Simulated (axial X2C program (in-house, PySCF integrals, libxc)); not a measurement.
# All-electron X2C curves of AtO, part 2 of 2

Computed with an in-house X2C program for linear molecules on PySCF integrals; all-electron X2C, At dyall-cv3z, O dyall-av3z. Earlier steps stand in the parts before.

### 9 PBE0, 2c

State followed: Ω = 3/2 (excess of +ω over −ω: ω = 3/2). The scan is laid around 1.977 Å, a first estimate of the minimum, and this SCF restarts from the orbitals of the search.

The SCF at the reference distance of 1.977 Å:

```text
two-component X2C + atomic mean field  PBE0
basis functions 202  fitting functions 1102  grid points 5078
iter        total energy     max residual
   1     -22959.864415234     1.27e-05
   2     -22959.864415233     2.56e-05
   3     -22959.864415238     3.39e-06
   4     -22959.864415239     3.10e-06
converged
one-electron -31670.63259767  Coulomb 8981.32168405  exact exchange -105.73187028  xc functional -323.86003627  nuclear repulsion 182.01340588  atomic mean-field constant -22.97500095
```

Along the bond, energies from the lowest point:

| R (Å) | E (eV) | μ (D) | HOMO (eV) | LUMO (eV) | iterations |
| --- | --- | --- | --- | --- | --- |
| 1.720 | 1.1007 | -3.21 | -6.33 | -3.51 | 13 |
| 1.799 | 0.4347 | -3.44 | -6.51 | -3.65 | 13 |
| 1.858 | 0.1620 | -3.57 | -6.65 | -3.74 | 13 |
| 1.918 | 0.0295 | -3.66 | -6.77 | -3.82 | 13 |
| 1.977 | 0.0000 | -3.70 | -6.89 | -3.89 | 4 |
| 2.046 | 0.0580 | -3.72 | -7.01 | -3.96 | 14 |
| 2.115 | 0.1822 | -3.68 | -7.11 | -3.99 | 14 |
| 2.204 | 0.3969 | -3.59 | -7.19 | -4.00 | 15 |
| 2.313 | 0.6911 | -3.45 | -7.25 | -3.96 | 15 |
| 2.471 | 1.1003 | -3.18 | -7.29 | -4.35 | 15 |

Dipoles are positive if O is the positive end.

Outer spinors at the reference distance:

```json
{"ω": "1/2", "occupied": "yes", "ε (eV)": "-26.76", "atomic character": "72% O s, 14% At s, 5% At p", "λ mixture": "100% σ"}
{"ω": "-1/2", "occupied": "yes", "ε (eV)": "-25.73", "atomic character": "66% O s, 19% At s, 4% At p", "λ mixture": "100% σ"}
{"ω": "1/2", "occupied": "yes", "ε (eV)": "-21.15", "atomic character": "64% At s, 16% O s, 10% O p", "λ mixture": "100% σ"}
{"ω": "-1/2", "occupied": "yes", "ε (eV)": "-20.50", "atomic character": "59% At s, 21% O s, 9% O p", "λ mixture": "100% σ"}
{"ω": "1/2", "occupied": "yes", "ε (eV)": "-11.64", "atomic character": "53% At p, 40% O p, 4% O s", "λ mixture": "65% σ, 35% π"}
{"ω": "-1/2", "occupied": "yes", "ε (eV)": "-11.61", "atomic character": "60% At p, 34% O p, 3% O s", "λ mixture": "59% π, 41% σ"}
{"ω": "3/2", "occupied": "yes", "ε (eV)": "-9.99", "atomic character": "76% O p, 21% At p", "λ mixture": "100% π"}
{"ω": "-1/2", "occupied": "yes", "ε (eV)": "-9.89", "atomic character": "70% O p, 25% At p, 2% O s", "λ mixture": "50% σ, 50% π"}
{"ω": "1/2", "occupied": "yes", "ε (eV)": "-9.62", "atomic character": "54% O p, 41% At p", "λ mixture": "66% π, 34% σ"}
{"ω": "-3/2", "occupied": "yes", "ε (eV)": "-8.21", "atomic character": "49% At p, 47% O p, 2% O d", "λ mixture": "100% π"}
{"ω": "-1/2", "occupied": "yes", "ε (eV)": "-8.10", "atomic character": "52% O p, 40% At p, 4% At d", "λ mixture": "88% π, 12% σ"}
{"ω": "1/2", "occupied": "yes", "ε (eV)": "-7.30", "atomic character": "66% O p, 27% At p, 4% At d", "λ mixture": "94% π, 6% σ"}
{"ω": "3/2", "occupied": "yes", "ε (eV)": "-6.89", "atomic character": "71% At p, 22% O p, 3% At d", "λ mixture": "100% π"}
{"ω": "-3/2", "occupied": "no", "ε (eV)": "-3.89", "atomic character": "49% O p, 43% At p, 6% At d", "λ mixture": "100% π"}
{"ω": "1/2", "occupied": "no", "ε (eV)": "-2.25", "atomic character": "53% At p, 23% O p, 13% At d", "λ mixture": "95% σ, 5% π"}
{"ω": "-1/2", "occupied": "no", "ε (eV)": "-1.95", "atomic character": "50% At p, 25% O p, 14% At d", "λ mixture": "97% σ, 3% π"}
{"ω": "1/2", "occupied": "no", "ε (eV)": "1.08", "atomic character": "39% O s, 20% O p, 18% At s", "λ mixture": "98% σ, 2% π"}
```

PBE0 fields in the half plane through the axis: z from -2.4 to 4.2 Å across, distance from the axis 0.15 to 2.25 Å upwards; At lies at z = 0 and O at z = 1.977 Å; the ELF is damped to zero where the density is low.

log10 density (e/bohr³). Ten even steps from '0' (-5.23 ) to '9' (1.99 ):
```
11222333333322222111000
12223334433333222221100
12233444444433333322110
22334455554444444332211
22344555555545554433211
23345566666555555543221
23345567776556666544321
23445678987666776554321
```

ELF. Ten even steps from ' ' (0.00 ) to '@' (0.87 ):
```
        ..--==++++==::                        
      ..==**######**==..                      
    ..--++##%%@@%%##++::    ........          
    ..--**%%%%@@%%%%**--....--==--::..        
    ..==**######****++--::==**####++--..      
    ..==****++========--==##@@@@@@##==..      
    ..==**++==######==--++%%@@@@@@%%++::      
    ..==++==**--++--**::**%%....@@%%**::      
```

Re = 1.968 Å, ωe = 637 cm⁻¹, ωexe = 4.43 cm⁻¹, Be = 0.293 cm⁻¹, De = 2.03 eV, μ = -3.70 D.

### 10 HF, 2c

Output at 1.977 Å:

```text
two-component X2C + atomic mean field  HF
basis functions 202  fitting functions 1102  grid points 5078
iter        total energy     max residual
   1     -22953.199989814     7.85e-01
   2     -22953.240080732     1.79e-02
   3     -22953.244573277     2.00e-02
   4     -22953.247456892     1.62e-02
   5     -22953.250146347     1.66e-02
   6     -22953.254828563     1.12e-02
   7     -22953.258263338     3.38e-03
   8     -22953.258120866     2.99e-03
   9     -22953.258557297     8.54e-04
  10     -22953.258596490     4.55e-04
  11     -22953.258605027     3.45e-04
  12     -22953.258612488     1.91e-04
  13     -22953.258617498     3.27e-04
  14     -22953.258622403     8.48e-05
  15     -22953.258622968     4.90e-05
  16     -22953.258623074     1.21e-05
  17     -22953.258623079     3.24e-06
  18     -22953.258623080     7.11e-07
converged
one-electron -31670.98984165  Coulomb 8981.81632078  exact exchange -423.12350714  xc functional 0.00000000  nuclear repulsion 182.01340588  atomic mean-field constant -22.97500095
```

No constants are quoted: the lowest point is the long end of the scan.

### 11 BHandHLYP, 2c

The SCF at the reference distance of 1.977 Å:

```text
two-component X2C + atomic mean field  BHandHLYP
basis functions 202  fitting functions 1102  grid points 5078
iter        total energy     max residual
   1     -22959.809556249     2.55e-01
   2     -22959.813199811     1.02e-02
   3     -22959.812871874     7.22e-03
   4     -22959.813870124     6.12e-03
   5     -22959.814051621     1.95e-03
   6     -22959.814310824     1.60e-03
   7     -22959.814529632     6.94e-04
   8     -22959.814558972     1.22e-04
   9     -22959.814560061     3.58e-05
  10     -22959.814560215     1.42e-05
  11     -22959.814560224     7.74e-06
  12     -22959.814560228     3.41e-06
  13     -22959.814560229     1.93e-06
converged
one-electron -31670.98103292  Coulomb 8981.71426050  exact exchange -211.49981513  xc functional -218.08637761  nuclear repulsion 182.01340588  atomic mean-field constant -22.97500095
```

Re = 1.990 Å, ωe = 537 cm⁻¹, Be = 0.2865 cm⁻¹, De = 1.21 eV, μ = -3.42 D.

### 12 Correlated methods, 2c

Correlated methods: 13 electrons correlated (frozen shells, counted by type: At 5 s, 4 p, 3 d, 1 f; O 1 s), 231 virtual spinors in MP2, 90 natural virtuals in coupled cluster.

Output of the correlated part at 1.977 Å:

```text
correlated 13  virtual 231  natural virtual 90  E(MP2) -0.335457387  MP2 remainder -0.017056167
iter   CCSD correlation   residual
   1     -0.327954275   1.37e-01
   2     -0.338121937   7.29e-02
   3     -0.344056011   4.73e-02
   4     -0.347233283   3.09e-02
   5     -0.348920818   1.41e-02
   6     -0.349061163   5.53e-03
   7     -0.349198098   2.53e-03
   8     -0.349196699   1.21e-03
   9     -0.349174506   4.98e-04
  10     -0.349191081   2.18e-04
  11     -0.349188596   8.63e-05
  12     -0.349189100   3.47e-05
  13     -0.349188650   1.80e-05
  14     -0.349188475   9.86e-06
  15     -0.349188413   5.29e-06
  16     -0.349188421   2.29e-06
(T) -0.014290697  T1 0.0847  D1 0.2771  max T2 0.074
```

MP2: No constants are quoted: the reference is strongly spin-contaminated.

CCSD: Re = 1.986 Å, ωe = 579 cm⁻¹, Be = 0.2875 cm⁻¹, De = 1.56 eV. T1 at Re = 0.059 (Lee–Taylor, the printed value over √2).

CCSD(T): Re = 1.985 Å, ωe = 581 cm⁻¹, Be = 0.2877 cm⁻¹, De = 1.77 eV. T1 at Re = 0.059 (Lee–Taylor, the printed value over √2).

### 13 A higher determinant, 2c

State: Ω = 1/2 (excess of +ω over −ω: ω = 1/2).

Output at the reference distance:

```text
two-component X2C + atomic mean field  PBE0
basis functions 202  fitting functions 1102  grid points 5078
iter        total energy     max residual
   1     -22959.840100531     1.40e-05
   2     -22959.840100541     1.09e-05
   3     -22959.840100543     1.16e-05
   4     -22959.840100547     5.16e-06
   5     -22959.840100548     1.60e-06
converged
one-electron -31670.98019062  Coulomb 8981.69462823  exact exchange -105.73896217  xc functional -323.85398092  nuclear repulsion 182.01340588  atomic mean-field constant -22.97500095
```

| R (Å) | E above the lowest PBE0 point (eV) |
| --- | --- |
| 1.720 | 2.046 |
| 1.799 | 1.311 |
| 1.858 | 0.974 |
| 1.918 | 0.769 |
| 1.977 | 0.662 |
| 2.046 | 0.626 |
| 2.115 | 0.658 |
| 2.204 | 0.769 |
| 2.313 | 0.967 |

Re = 2.044 Å, ωe = 513 cm⁻¹, ωexe = 2.55 cm⁻¹, Be = 0.2716 cm⁻¹, μ = -2.56 D. Te = 0.63 eV.

### 14 The 2c curves together

Energy (eV) of the followed determinant, 2c, from each level's lowest point:

| R (Å) | PBE0 | HF | MP2 (spin-contaminated) | CCSD | CCSD(T) | BHandHLYP |
| --- | --- | --- | --- | --- | --- | --- |
| 1.720 | 1.101 | 1.835 | 0.573 | n/a | n/a | 1.105 |
| 1.799 | 0.435 | 1.125 | 0.257 | 0.451 | 0.449 | 0.452 |
| 1.858 | 0.162 | 0.765 | 0.119 | 0.185 | 0.184 | 0.184 |
| 1.918 | 0.029 | 0.524 | 0.028 | 0.046 | 0.046 | 0.047 |
| 1.977 | 0.000 | 0.377 | 0.000 | 0.000 | 0.000 | 0.000 |
| 2.046 | 0.058 | 0.289 | 0.082 | 0.029 | 0.030 | 0.021 |
| 2.115 | 0.182 | 0.243 | 0.308 | 0.127 | 0.130 | 0.095 |
| 2.204 | 0.397 | 0.187 | 0.652 | 0.324 | 0.337 | 0.237 |
| 2.313 | 0.691 | 0.109 | 0.965 | n/a | n/a | 0.435 |
| 2.471 | 1.100 | 0.000 | 1.228 | n/a | n/a | 0.686 |

The whole job took 3.6 min on 1 thread of Arm Neoverse V1, shared host.

### 15 What came out

This closing draws on all 2 parts.

Lowest determinant that the search found at its distance, spin-free: M_S = 1/2, Λ = 1 (beyond closed shells: π+α, π+β, π-α).

Lowest determinant that the search found at its distance, 2c: Ω = 3/2 (excess of +ω over −ω: ω = 3/2).

```json
{"Hamiltonian": "spin-free", "level": "PBE0", "Re (Å)": "1.958", "ωe (cm⁻¹)": "653", "De (eV)": "2.23", "μ (D)": "-2.91"}
{"Hamiltonian": "spin-free", "level": "CCSD", "Re (Å)": "1.984", "ωe (cm⁻¹)": "609", "De (eV)": "1.84", "μ (D)": "n/a"}
{"Hamiltonian": "spin-free", "level": "CCSD(T)", "Re (Å)": "1.986", "ωe (cm⁻¹)": "607", "De (eV)": "2.05", "μ (D)": "n/a"}
{"Hamiltonian": "spin-free", "level": "BHandHLYP", "Re (Å)": "1.981", "ωe (cm⁻¹)": "595", "De (eV)": "1.53", "μ (D)": "-2.61"}
{"Hamiltonian": "2c", "level": "PBE0", "Re (Å)": "1.968", "ωe (cm⁻¹)": "637", "De (eV)": "2.03", "μ (D)": "-3.70"}
{"Hamiltonian": "2c", "level": "CCSD", "Re (Å)": "1.986", "ωe (cm⁻¹)": "579", "De (eV)": "1.56", "μ (D)": "n/a"}
{"Hamiltonian": "2c", "level": "CCSD(T)", "Re (Å)": "1.985", "ωe (cm⁻¹)": "581", "De (eV)": "1.77", "μ (D)": "n/a"}
{"Hamiltonian": "2c", "level": "BHandHLYP", "Re (Å)": "1.990", "ωe (cm⁻¹)": "537", "De (eV)": "1.21", "μ (D)": "-3.42"}
```

Dipoles are positive if O is the positive end. No constants: spin-free HF (the lowest point is the long end of the scan); spin-free MP2 (the reference is strongly spin-contaminated); 2c HF (the lowest point is the long end of the scan); 2c MP2 (the reference is strongly spin-contaminated).

Time per point (s) on 1 thread of Arm Neoverse V1, shared host (2c runs; CCSD comes with the CCSD(T) run); the times are rough: PBE0 1.1, CCSD(T) 7.6, BHandHLYP 1.2.

What this shows: At CCSD(T), going from spin-free to two-component changes Re by 0 mÅ, ωe by -4.3 %; at least one of these shifts is too large to ignore. De moves by -0.28 eV; both De rest on single-determinant atoms, which can miss part of an open shell's spin–orbit lowering.

De refers to At + O, each in the lowest determinant found, which need not be this curve's own limit. Each curve is one determinant whose occupation by symmetry is held fixed; it was picked as the lowest of a PBE0 search that is not exhaustive. Dissociation energies refer to the lowest single-determinant-based atoms at the same level and basis. Density functionals use the spin component along the axis (collinear). Coupled cluster ran in a truncated set of natural virtual spinors; the MP2 energy of the rest was added. The spin-free determinant is spin-contaminated at some levels. With the outer-core shells frozen, correlated bond lengths of heavy atoms tend to come out a few hundredths of an ångström too long. T1 at Re is 0.059 (Lee–Taylor), above the customary mark of 0.02.
